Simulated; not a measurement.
# Al2InSb3: further runs on a relaxed guess, part 3 of 4

This session takes a relaxed cell of Al2InSb3 and sets out to see whether it has a gap, which orbitals make up the states near it and how charge is shared, tighten the relaxation and test it by its phonons.

DFT PBE, scalar-relativistic, plane waves, PAW. The steps go on from the part before.

## 4. A stricter relaxation, on the response runs' mesh and smearing

The input, input.yaml:

```yaml
crystal:
  lattice:
    - [4.480617454, -2.89e-08, 0.0]
    - [-2.240308702, 3.8803285543, 0.0]
    - [0.0, 0.0, 22.1742448]
  atoms:
    - { symbol: Al, position: [0.0, 0.0, 0.500111] }
    - { symbol: Al, position: [0.6666666667, 0.3333333333, 0.999731] }
    - { symbol: Al, position: [0.6666666667, 0.3333333333, 0.338405] }
    - { symbol: Al, position: [0.6666666667, 0.3333333333, 0.661426] }
    - { symbol: In, position: [0.0, 0.0, 0.170383] }
    - { symbol: In, position: [0.0, 0.0, 0.831946] }
    - { symbol: Sb, position: [0.0, 0.0, 0.299609] }
    - { symbol: Sb, position: [0.0, 0.0, 0.622329] }
    - { symbol: Sb, position: [0.0, 0.0, 0.961188] }
    - { symbol: Sb, position: [0.6666666667, 0.3333333333, 0.121384] }
    - { symbol: Sb, position: [0.6666666667, 0.3333333333, 0.460715] }
    - { symbol: Sb, position: [0.6666666667, 0.3333333333, 0.782972] }
basis:
  ecutwfc: 420
kpoints:
  mp_grid: { grid: [12, 12, 2] }
hamiltonian:
  xc: pbe
scf:
  occupations: { method: fixed }
output:
  forces: true
  stress: true
  eigenvalues: true
relax:
  adjacent_minimum: "off"
  f_tol: 0.001
  max_steps: 60
  cell: { stress_tol: 0.01 }
```

On the command line:

```bash
> dft run input.yaml --threads 4 --pin off --max-ram 8192MiB --backend cpu --events-out ev --progress --plain --runs-dir out
```

Standard output:

```text
Warning: RAYON_NUM_THREADS=4 ignored (pool sized by the plan → 4); use --threads N
Engine: dft, x86_64-unknown-linux-gnu
Pseudopotentials: kind: paw
Pseudopotential: Al, paw, valence charge 3, recommended cutoff 420 eV (normal), Al.paw
Pseudopotential: In, paw, valence charge 13, recommended cutoff 420 eV (normal), In.paw
Pseudopotential: Sb, paw, valence charge 15, recommended cutoff 420 eV (normal), Sb.paw
Functional definition: PBE
  parameter kappa = 0.804
  parameter beta = 0.06672455060314922
  exchange = pbe_x(kappa = kappa, mu = beta*pi^2/3)
  correlation = pbe_c(beta = beta)
Crystal: 12 atoms, lattice volume = 385.527 Å³
Basis set: ecut = 420 eV, 7533 PW (Γ), exchange–correlation on 60×60×300 points (8 copies of the dense FFT grid, shifted against one another)
Bands: 77, of which v1, the nominal top of the filled ones, is band 64 counted from 1 (63 counted from 0)
Symmetry: 6 space group operations
Space group: P3m1 (ITA 156), of the structure as read, at distance tolerance 7.3e-5 Å
k-points: 38 of 288 (time reversal used)
Non-local potential: Al, projectors of the file, l = 0: 2, l = 1: 2, l = 2: 1
Non-local potential: In, projectors of the file, l = 0: 2, l = 1: 2, l = 2: 2, l = 3: 2
Non-local potential: Sb, projectors of the file, l = 0: 2, l = 1: 2, l = 2: 2, l = 3: 2
PAW form: soft (Blöchl's): semilocal exchange-correlation on the pseudo side does not see the compensation charge
PAW one-centre angular grid: Al, 110 points (default); XC on 64 Gauss nodes
PAW one-centre angular grid: In, 590 points (default); XC on 64 Gauss nodes
PAW one-centre angular grid: Sb, 590 points (default); XC on 64 Gauss nodes
Initial density: superposition of atomic densities (neutral atoms: chi_scale 0, normalization atom), corrected by the library's trained network
Initial wavefunctions: pseudopotential atomic-orbital guess
Functional: x = pbe(κ = 0.804, μ = 0.2195149727645171), c = pbe(β = 0.06672455060314922)
SCF iter   1: F=—  HF=-52254.239849 eV  |F-HF|=—  |Δ(HF+E_count)|=         —  Δρ=1.59e-3  dr2=3.34e-2  ethr=1.77e-3  ⟨swp⟩=5.1  Hψ=9760  notcnv=0  defer=350
preconditioner: auto → Resta (q_TF=auto, 2.270 Å⁻¹)  ε∞=3.4  [insulator: Δε(μ)=0.434 eV  Ē_g=10.099 eV  n_scr=82 (ndim 8)  ℏωp=15.6 eV  f_vac=0.050  ε∞_Penn≈3.4]
SCF iter   2: F=—  HF=-52254.228862 eV  |F-HF|=—  |Δ(HF+E_count)|=   1.10e-2  Δρ=8.72e-4  dr2=6.66e-3  ethr=2.61e-5  ⟨swp⟩=2.9  Hψ=4802  notcnv=0  defer=418
SCF iter   3: F=—  HF=-52254.228379 eV  |F-HF|=—  |Δ(HF+E_count)|=   4.83e-4  Δρ=3.03e-4  dr2=9.45e-4  ethr=5.21e-6  ⟨swp⟩=2.6  Hψ=3668  notcnv=0  defer=418
SCF iter   4: F=—  HF=-52254.228488 eV  |F-HF|=—  |Δ(HF+E_count)|=   1.09e-4  Δρ=1.30e-4  dr2=2.22e-4  ethr=7.38e-7  ⟨swp⟩=2.0  Hψ=3325  notcnv=0  defer=418
SCF iter   5: F=—  HF=-52254.228547 eV  |F-HF|=—  |Δ(HF+E_count)|=   5.96e-5  Δρ=6.09e-5  dr2=1.67e-4  ethr=1.73e-7  ⟨swp⟩=2.1  Hψ=3426  notcnv=0  defer=350
SCF iter   6: F=—  HF=-52254.228547 eV  |F-HF|=—  |Δ(HF+E_count)|=   3.57e-8  Δρ=2.83e-5  dr2=9.69e-6  ethr=1.30e-7  ⟨swp⟩=2.0  Hψ=2977  notcnv=0  defer=289
SCF iter   7: F=—  HF=-52254.228473 eV  |F-HF|=—  |Δ(HF+E_count)|=   7.44e-5  Δρ=9.91e-6  dr2=1.85e-6  ethr=7.57e-9  ⟨swp⟩=2.0  Hψ=3682  notcnv=0  defer=262
SCF iter   8: F=—  HF=-52254.228474 eV  |F-HF|=—  |Δ(HF+E_count)|=   7.60e-7  Δρ=4.50e-6  dr2=9.00e-7  ethr=1.44e-9  ⟨swp⟩=2.0  Hψ=3362  notcnv=0  defer=262
SCF iter   9: F=-52254.228474 eV  HF=-52254.228474 eV  |F-HF|=3.09e-8  |Δ(HF+E_count)|=   7.65e-9  Δρ=1.87e-6  dr2=2.14e-8  ethr=7.81e-11  ⟨swp⟩=13.3  Hψ=16161  notcnv=0
SCF 1 converged in 9 iterations: F = -52254.228474 eV  dr2 = 2.14e-8
relax step   1: F+E_penalty+E_count = -52254.22847380 eV  Δ(F+E_penalty+E_count) = +0.000e0 eV  max|allowed force component| = 1.232e-3 eV/Å  Δτ_max = 0.0000 Å  P = -0.004 GPa  Ω = 385.527 Å³  (9 SCF iters, dr2 threshold 1.00e-7 eV, accepted)
Crystal: 12 atoms, lattice volume = 385.459 Å³
Initial density: handed on by an earlier stage of this run
Initial wavefunctions: those handed on with the density
iter 1 solved again at ethr=2.04e-9 eV; its pass at ethr=3.10e-3 eV (dr2=2.61e-6 eV) is discarded
SCF iter   1: F=—  HF=-52254.228668 eV  |F-HF|=—  |Δ(HF+E_count)|=         —  Δρ=2.96e-5  dr2=3.16e-6  ethr=2.04e-9  ⟨swp⟩=3.0  Hψ=11730  notcnv=0  defer=259
preconditioner: auto → Resta (q_TF=auto, 2.270 Å⁻¹)  ε∞=3.4  [insulator: Δε(μ)=0.421 eV  Ē_g=10.066 eV  n_scr=82 (ndim 8)  ℏωp=15.6 eV  f_vac=0.047  ε∞_Penn≈3.4]
SCF iter   2: F=—  HF=-52254.228486 eV  |F-HF|=—  |Δ(HF+E_count)|=   1.83e-4  Δρ=1.51e-5  dr2=9.12e-7  ethr=2.04e-9  ⟨swp⟩=2.0  Hψ=3933  notcnv=0  defer=259
SCF iter   3: F=—  HF=-52254.228486 eV  |F-HF|=—  |Δ(HF+E_count)|=   2.05e-7  Δρ=3.35e-6  dr2=2.63e-7  ethr=7.13e-10  ⟨swp⟩=2.0  Hψ=3577  notcnv=0  defer=259
SCF iter   4: F=—  HF=-52254.228485 eV  |F-HF|=—  |Δ(HF+E_count)|=   2.22e-8  Δρ=1.22e-6  dr2=5.08e-8  ethr=2.05e-10  ⟨swp⟩=2.0  Hψ=3133  notcnv=0  defer=259
SCF iter   5: F=—  HF=-52254.228485 eV  |F-HF|=—  |Δ(HF+E_count)|=   3.27e-9  Δρ=6.48e-7  dr2=2.51e-9  ethr=3.97e-11  ⟨swp⟩=2.0  Hψ=2998  notcnv=0  defer=259
SCF iter   6: F=—  HF=-52254.228485 eV  |F-HF|=—  |Δ(HF+E_count)|=   1.24e-9  Δρ=2.37e-7  dr2=1.56e-9  ethr=1.96e-12  ⟨swp⟩=2.0  Hψ=3701  notcnv=0  defer=259
SCF iter   7: F=—  HF=-52254.228485 eV  |F-HF|=—  |Δ(HF+E_count)|=  1.46e-11  Δρ=9.54e-8  dr2=2.70e-10  ethr=1.22e-12  ⟨swp⟩=2.0  Hψ=3115  notcnv=0  defer=259
SCF iter   8: F=-52254.228485 eV  HF=-52254.228485 eV  |F-HF|=2.18e-11  |Δ(HF+E_count)|=  2.18e-11  Δρ=4.73e-8  dr2=1.56e-11  ethr=1.00e-12  ⟨swp⟩=10.1  Hψ=14124  notcnv=0
SCF 2 converged in 8 iterations: F = -52254.228485 eV  dr2 = 1.56e-11
relax step   2: F+E_penalty+E_count = -52254.22848548 eV  Δ(F+E_penalty+E_count) = -1.168e-5 eV  max|allowed force component| = 3.048e-3 eV/Å  Δτ_max = 0.0009 Å  P = +0.003 GPa  Ω = 385.459 Å³  energy of the carried Pulay correction = +1.334e-5 eV  (8 SCF iters, dr2 threshold 9.48e-11 eV, rejected (line search))
Crystal: 12 atoms, lattice volume = 385.492 Å³
iter 1 solved again at ethr=7.09e-10 eV; its pass at ethr=3.10e-3 eV (dr2=9.08e-7 eV) is discarded
SCF iter   1: F=—  HF=-52254.228665 eV  |F-HF|=—  |Δ(HF+E_count)|=         —  Δρ=1.77e-5  dr2=1.14e-6  ethr=7.09e-10  ⟨swp⟩=3.0  Hψ=11609  notcnv=0  defer=225
SCF iter   2: F=—  HF=-52254.228483 eV  |F-HF|=—  |Δ(HF+E_count)|=   1.82e-4  Δρ=8.88e-6  dr2=3.27e-7  ethr=7.09e-10  ⟨swp⟩=2.0  Hψ=3951  notcnv=0  defer=225
SCF iter   3: F=—  HF=-52254.228483 eV  |F-HF|=—  |Δ(HF+E_count)|=   5.03e-8  Δρ=2.87e-6  dr2=1.90e-7  ethr=2.56e-10  ⟨swp⟩=2.0  Hψ=3410  notcnv=0  defer=225
SCF iter   4: F=—  HF=-52254.228483 eV  |F-HF|=—  |Δ(HF+E_count)|=   1.80e-8  Δρ=8.63e-7  dr2=1.92e-8  ethr=1.48e-10  ⟨swp⟩=2.0  Hψ=3067  notcnv=0  defer=225
SCF iter   5: F=—  HF=-52254.228483 eV  |F-HF|=—  |Δ(HF+E_count)|=  9.17e-10  Δρ=4.10e-7  dr2=1.24e-9  ethr=1.50e-11  ⟨swp⟩=2.0  Hψ=3156  notcnv=0  defer=225
SCF iter   6: F=—  HF=-52254.228483 eV  |F-HF|=—  |Δ(HF+E_count)|=  6.04e-10  Δρ=1.78e-7  dr2=5.35e-10  ethr=1.00e-12  ⟨swp⟩=2.0  Hψ=3589  notcnv=0  defer=225
SCF iter   7: F=—  HF=-52254.228483 eV  |F-HF|=—  |Δ(HF+E_count)|=  1.89e-10  Δρ=8.04e-8  dr2=2.85e-10  ethr=1.00e-12  ⟨swp⟩=2.0  Hψ=3146  notcnv=0  defer=225
SCF iter   8: F=—  HF=-52254.228483 eV  |F-HF|=—  |Δ(HF+E_count)|=    0.00e0  Δρ=3.34e-8  dr2=9.25e-12  ethr=1.00e-12  ⟨swp⟩=1.5  Hψ=2700  notcnv=0  defer=225
SCF iter   9: F=-52254.228483 eV  HF=-52254.228483 eV  |F-HF|=0.00e0  |Δ(HF+E_count)|=  2.18e-11  Δρ=1.11e-8  dr2=1.06e-12  ethr=1.00e-12  ⟨swp⟩=10.8  Hψ=15896  notcnv=0
SCF 3 converged in 9 iterations: F = -52254.228483 eV  dr2 = 1.06e-12
relax step   3: F+E_penalty+E_count = -52254.22848338 eV  Δ(F+E_penalty+E_count) = -9.582e-6 eV  max|allowed force component| = 1.240e-4 eV/Å  Δτ_max = 0.0003 Å  P = -0.000 GPa  Ω = 385.492 Å³  energy of the carried Pulay correction = +6.888e-6 eV  (9 SCF iters, accepted)
Initial wavefunctions: pseudopotential atomic-orbital guess (no wavefunctions were taken with the density)
iter 1 solved again at ethr=2.69e-7 eV; its pass at ethr=3.10e-3 eV (dr2=3.44e-4 eV) is discarded
SCF iter   1: F=—  HF=-52254.228569 eV  |F-HF|=—  |Δ(HF+E_count)|=         —  Δρ=1.89e-6  dr2=1.84e-8  ethr=2.69e-7  ⟨swp⟩=3.4  Hψ=16992  notcnv=0  defer=418
eigensolver tolerance schedule: the retry pair's looser diagonalisation over-reported the residual by 18709.83 of it (diagonalisation noise at an unbounded share of the residual, at the tolerance the schedule requests for it); recorded, not acted on — ethr = c·dr2/N_el stays at c = 1.0e-1
preconditioner: auto → Resta (q_TF=auto, 2.270 Å⁻¹)  ε∞=3.4  [insulator: Δε(μ)=0.421 eV  Ē_g=10.080 eV  n_scr=82 (ndim 8)  ℏωp=15.6 eV  f_vac=0.047  ε∞_Penn≈3.4]
SCF iter   2: F=—  HF=-52254.228478 eV  |F-HF|=—  |Δ(HF+E_count)|=   9.12e-5  Δρ=1.02e-6  dr2=1.55e-8  ethr=1.44e-11  ⟨swp⟩=4.3  Hψ=7860  notcnv=0  defer=376
SCF iter   3: F=—  HF=-52254.228478 eV  |F-HF|=—  |Δ(HF+E_count)|=   1.54e-9  Δρ=6.47e-7  dr2=2.62e-9  ethr=1.21e-11  ⟨swp⟩=2.0  Hψ=2913  notcnv=0  defer=376
SCF iter   4: F=—  HF=-52254.228478 eV  |F-HF|=—  |Δ(HF+E_count)|=  1.60e-10  Δρ=4.64e-7  dr2=1.22e-9  ethr=2.04e-12  ⟨swp⟩=1.3  Hψ=2678  notcnv=0  defer=376
SCF iter   5: F=—  HF=-52254.228478 eV  |F-HF|=—  |Δ(HF+E_count)|=  2.91e-11  Δρ=3.10e-7  dr2=4.76e-10  ethr=1.00e-12  ⟨swp⟩=1.6  Hψ=2688  notcnv=0  defer=376
SCF iter   6: F=—  HF=-52254.228478 eV  |F-HF|=—  |Δ(HF+E_count)|=    0.00e0  Δρ=1.86e-7  dr2=1.77e-10  ethr=1.00e-12  ⟨swp⟩=1.0  Hψ=2666  notcnv=0  defer=376
SCF iter   7: F=—  HF=-52254.228478 eV  |F-HF|=—  |Δ(HF+E_count)|=  7.28e-12  Δρ=1.43e-7  dr2=1.04e-10  ethr=1.00e-12  ⟨swp⟩=1.0  Hψ=2666  notcnv=0  defer=376
SCF iter   8: F=—  HF=-52254.228478 eV  |F-HF|=—  |Δ(HF+E_count)|=  7.28e-12  Δρ=1.06e-7  dr2=5.72e-11  ethr=1.00e-12  ⟨swp⟩=1.0  Hψ=2666  notcnv=0  defer=376
SCF iter   9: F=—  HF=-52254.228478 eV  |F-HF|=—  |Δ(HF+E_count)|=  2.18e-11  Δρ=6.65e-8  dr2=2.30e-11  ethr=1.00e-12  ⟨swp⟩=1.0  Hψ=2666  notcnv=0  defer=376
SCF iter  10: F=-52254.228478 eV  HF=-52254.228478 eV  |F-HF|=0.00e0  |Δ(HF+E_count)|=  1.46e-11  Δρ=1.36e-9  dr2=2.74e-14  ethr=1.00e-12  ⟨swp⟩=15.1  Hψ=18620  notcnv=0
SCF 4 converged in 10 iterations: F = -52254.228478 eV  dr2 = 2.74e-14
relax step   4: F+E_penalty+E_count = -52254.22847829 eV  Δ(F+E_penalty+E_count) = +5.088e-6 eV  max|allowed force component| = 1.239e-4 eV/Å  Δτ_max = 0.0000 Å  P = -0.000 GPa  Ω = 385.492 Å³  stress off target by 1.58e-4 GPa  SCF on the basis re-selected at this cell (its energy is not comparable with the rows above)  (10 SCF iters)
basis re-selected at this cell: Δ(F+E_penalty+E_count) = +5.088e-6 eV, ΔP = -0.000 GPa vs the last step (what re-selecting the basis moved, of the pressure what is left beyond the Pulay correction that the steps carried, after the strain that the cell walked since its last selection, with what the two solves' SCF thresholds leave and, on support functions, any second-order correction that the steps lacked; it is no measure of the basis error at this ecutwfc). This SCF's stress stands 1.58e-4 GPa from its target on what of the cell is left free (relax.cell.stress_tol is 1.00e-2 GPa) and its largest allowed force component is 1.24e-4 eV/Å (relax.f_tol is 1.00e-3 eV/Å): within both
SCF converged after 10 iterations
Free energy (F): -52254.228478 eV
Harris-Foulkes:  -52254.228478 eV  (|F-HF|=0.00e0)
Internal energy: -52254.228478 eV  (E = F + TS)
E sigma→0 (E₀):  -52254.228478 eV
Fermi energy:    6.356897 eV
--- Per-component energies (eV) ---
  E_band       = -1405.275180
  E_kinetic    = 1813.880342
  E_local      = -15626.492013  (includes V_loc(G=0)·N_el)
  E_nonlocal   = 2955.380952
  E_hartree    = 6971.274341
  E_xc         = -1414.250115
  E_vxc        = -884.442286  (∫ρ·V_xc dr)
  E_paw        = -37640.990162  (= ΣΔE_a)
  E_vpaw       = -3606.150881  (= ΣTr[D̂ρ^β])
  E_aug_tail   = 0.000034  (compensation charges beyond the density's cutoff)
  E_ewald      = -9313.031858
  E_smearing   = -0.000000  (= −TS)
  E_closure    = -0.000000  (closes the sum)
  Σ components = -52254.228478   (vs F -52254.228478, Δ=0.00e0)
--- Forces (eV/Å), atoms counted from 1 ---
  atom   1  Al     0.00000000    -0.00000000    -0.00008380
  atom   2  Al    -0.00000000     0.00000000    -0.00012393
  atom   3  Al    -0.00000000     0.00000000    -0.00011620
  atom   4  Al    -0.00000000     0.00000000    -0.00007228
  atom   5  In     0.00000000    -0.00000000    -0.00002217
  atom   6  In     0.00000000    -0.00000000     0.00000745
  atom   7  Sb     0.00000000    -0.00000000     0.00003439
  atom   8  Sb     0.00000000    -0.00000000     0.00006765
  atom   9  Sb     0.00000000    -0.00000000     0.00002392
  atom  10  Sb    -0.00000000     0.00000000     0.00010548
  atom  11  Sb    -0.00000000     0.00000000     0.00007026
  atom  12  Sb    -0.00000000     0.00000000     0.00010919
  max |Σ_I F_I| component: 4.07e-8 eV/Å
--- Stress (GPa, compression-positive) ---
       -0.000158      -0.000000       0.000000
       -0.000000      -0.000158       0.000000
        0.000000       0.000000       0.000104
  P = ⅓ Tr σ = -0.0001 GPa (-0.001 kbar)
--- Band table (eV; the first three rows and the last of 38) ---
  k-point 0: bands = ["-22.2505", "-22.2470", "-22.2372", "-22.2372", "-22.2336", "-22.2336", "-22.2202", "-22.2202", "-22.2167", "-22.2167", "-22.1773", "-22.1772", "-22.1772", "-22.1735", "-22.1735", "-22.1733", "-22.1618", "-22.1618", "-22.1577", "-22.1577", "-22.0830", "-22.0830", "-22.0795", "-22.0772", "-22.0772", "-22.0733", "-22.0647", "-22.0647", "-22.0587", "-22.0587", "-8.1861", "-8.1798", "-8.1668", "-8.1668", "-8.1607", "-8.1607", "-8.0954", "-8.0954", "-8.0892", "-8.0892", "-4.3431", "-4.1204", "-4.0930", "-3.5150", "-3.4960", "-3.0754", "0.7994", "1.6790", "1.8256", "3.8010", "3.9366", "5.0530", "5.0530", "5.2977", "5.2977", "5.3420", "5.3420", "5.7580", "5.7580", "5.9839", "6.1622", "6.1622", "6.3569", "6.3569", "6.7779", "6.8141", "7.1496", "7.2214", "7.7965", "7.9737", "8.9141", "8.9141", "9.2658", "9.2658", "9.3281", "9.3281", "9.3859"]
  k-point 1: bands = ["-22.2505", "-22.2470", "-22.2372", "-22.2372", "-22.2336", "-22.2336", "-22.2202", "-22.2202", "-22.2167", "-22.2167", "-22.1773", "-22.1772", "-22.1772", "-22.1735", "-22.1735", "-22.1733", "-22.1618", "-22.1618", "-22.1577", "-22.1577", "-22.0830", "-22.0830", "-22.0795", "-22.0772", "-22.0772", "-22.0733", "-22.0647", "-22.0647", "-22.0587", "-22.0587", "-8.1861", "-8.1798", "-8.1668", "-8.1668", "-8.1607", "-8.1607", "-8.0954", "-8.0954", "-8.0892", "-8.0892", "-4.2992", "-4.2647", "-3.8587", "-3.8108", "-3.2135", "-3.1975", "1.0164", "1.1069", "2.5785", "2.8794", "5.0090", "5.0580", "5.0580", "5.1355", "5.2480", "5.2480", "5.4056", "5.4056", "5.7230", "5.7230", "6.2037", "6.2037", "6.3312", "6.3312", "6.8055", "7.0452", "7.3120", "7.4977", "7.6303", "7.7825", "8.9377", "8.9377", "9.1476", "9.1476", "9.3158", "9.4095", "9.4763"]
  k-point 2: bands = ["-22.2504", "-22.2469", "-22.2373", "-22.2372", "-22.2337", "-22.2336", "-22.2202", "-22.2201", "-22.2167", "-22.2165", "-22.1774", "-22.1771", "-22.1770", "-22.1736", "-22.1733", "-22.1731", "-22.1618", "-22.1617", "-22.1577", "-22.1576", "-22.0830", "-22.0829", "-22.0794", "-22.0772", "-22.0770", "-22.0732", "-22.0647", "-22.0646", "-22.0587", "-22.0586", "-8.1885", "-8.1822", "-8.1663", "-8.1652", "-8.1601", "-8.1590", "-8.0963", "-8.0953", "-8.0901", "-8.0890", "-4.2898", "-4.0686", "-4.0399", "-3.4662", "-3.4498", "-3.0329", "0.8254", "1.6774", "1.8267", "3.6889", "3.8208", "4.5459", "4.8034", "4.9043", "4.9441", "5.1919", "5.2395", "5.3072", "5.6105", "5.6730", "5.7446", "5.9670", "6.0581", "6.2688", "7.2747", "7.4138", "7.6048", "7.6707", "8.1664", "8.2882", "8.8702", "9.0556", "9.1231", "9.1900", "9.4287", "9.5061", "9.5623"]
  k-point 37: bands = ["-22.2486", "-22.2451", "-22.2379", "-22.2373", "-22.2343", "-22.2338", "-22.2190", "-22.2186", "-22.2155", "-22.2150", "-22.1769", "-22.1757", "-22.1754", "-22.1730", "-22.1720", "-22.1711", "-22.1618", "-22.1616", "-22.1577", "-22.1576", "-22.0823", "-22.0822", "-22.0780", "-22.0764", "-22.0764", "-22.0718", "-22.0643", "-22.0642", "-22.0583", "-22.0582", "-8.2273", "-8.2212", "-8.1503", "-8.1497", "-8.1441", "-8.1433", "-8.0989", "-8.0971", "-8.0927", "-8.0909", "-2.7692", "-2.7669", "-2.7236", "-2.7076", "-2.4754", "-2.4578", "0.7086", "0.8599", "0.9160", "1.0619", "1.0815", "1.1224", "2.6042", "2.7410", "3.0539", "3.2938", "3.8213", "3.9066", "3.9379", "3.9500", "4.0275", "4.0433", "4.7332", "4.8999", "7.7258", "8.0993", "8.3286", "8.4155", "9.2119", "9.5495", "9.5668", "9.6620", "9.9696", "10.2552", "10.9796", "10.9878", "11.2621"]
--- Relaxed structure (3 steps of the walk, 2 accepted, 1 SCFs on fresh bases) ---
  F+E_penalty+E_count = -52254.22847829 eV   max|allowed force component| = 1.239e-4 eV/Å   (the final SCF, on the basis selected at the relaxed cell)
  cell:  # Å, volume = 385.4919 Å³
    - [4.48020956131914, -2.8881126978365786e-8, -1.0631455089058718e-30]
    - [-2.2401047556477796, 3.8799753088208746, -4.269468412019945e-22]
    - [-2.0983041173624206e-29, -2.439799539663052e-21, 22.17624145511781]
  atoms:
    - { symbol: Al, position: [-2.7755405020151423e-17, 3.4119095370272736e-22, 0.5001115377828375] }
    - { symbol: Al, position: [0.6666666666666665, 0.33333333333333326, 0.9997359303908719] }
    - { symbol: Al, position: [0.6666666666666665, 0.33333333333333326, 0.33841471730553374] }
    - { symbol: Al, position: [0.6666666666666665, 0.33333333333333326, 0.6614263111040848] }
    - { symbol: In, position: [-2.7751181227532977e-17, 8.788776159164976e-21, 0.1703968528086093] }
    - { symbol: In, position: [-2.7752294814238708e-17, 6.5616027559910095e-21, 0.8319563423531905] }
    - { symbol: Sb, position: [-2.7757108531551094e-17, -3.0658318329583e-21, 0.2996041676569251] }
    - { symbol: Sb, position: [-2.77603019412494e-17, -9.452651205802622e-21, 0.6223141007961027] }
    - { symbol: Sb, position: [-2.775742506477338e-17, -3.6988982751825815e-21, 0.9611821698219477] }
    - { symbol: Sb, position: [0.6666666666666665, 0.33333333333333326, 0.1213823044578338] }
    - { symbol: Sb, position: [0.6666666666666665, 0.33333333333333326, 0.4607095427281472] }
    - { symbol: Sb, position: [0.6666666666666665, 0.33333333333333326, 0.7829650227939168] }
```

Wall time 69 s (4 threads of Intel Xeon 6975P-C (Granite Rapids), shared host); peak memory 1.4 GiB.

The steps of the relaxation:

```
step  E - E(step 1) (eV/cell)  largest force component (eV/Å)  pressure (GPa)  volume (Å³)
   1                   0.0000                          0.0012            0.00       385.53
   2                   0.0000                          0.0030            0.00       385.46
   3                   0.0000                          0.0001            0.00       385.49
   4                   0.0000                          0.0001            0.00       385.49
```

Step 1 is the start. Step 4 repeats the geometry before it on a plane-wave basis chosen anew for that cell, so its energy need not be comparable with the rows above. Step 2 was tried and not accepted.

|  | before | after | change |
| --- | --- | --- | --- |
| a (Å) | 4.481 | 4.480 | 0.0 % |
| b (Å) | 4.481 | 4.480 | 0.0 % |
| c (Å) | 22.174 | 22.176 | 0.0 % |
| volume (Å³/atom) | 32.13 | 32.12 | 0.0 % |
| shortest distance (Å) | 2.695 | 2.695 | 0.0 % |
| space group (0.01 Å) | P3m1 | P3m1 | same |

The run keeps the 6 symmetry operations of the start, so it could not have lowered the symmetry.

(Continued in part 4 of 4.)
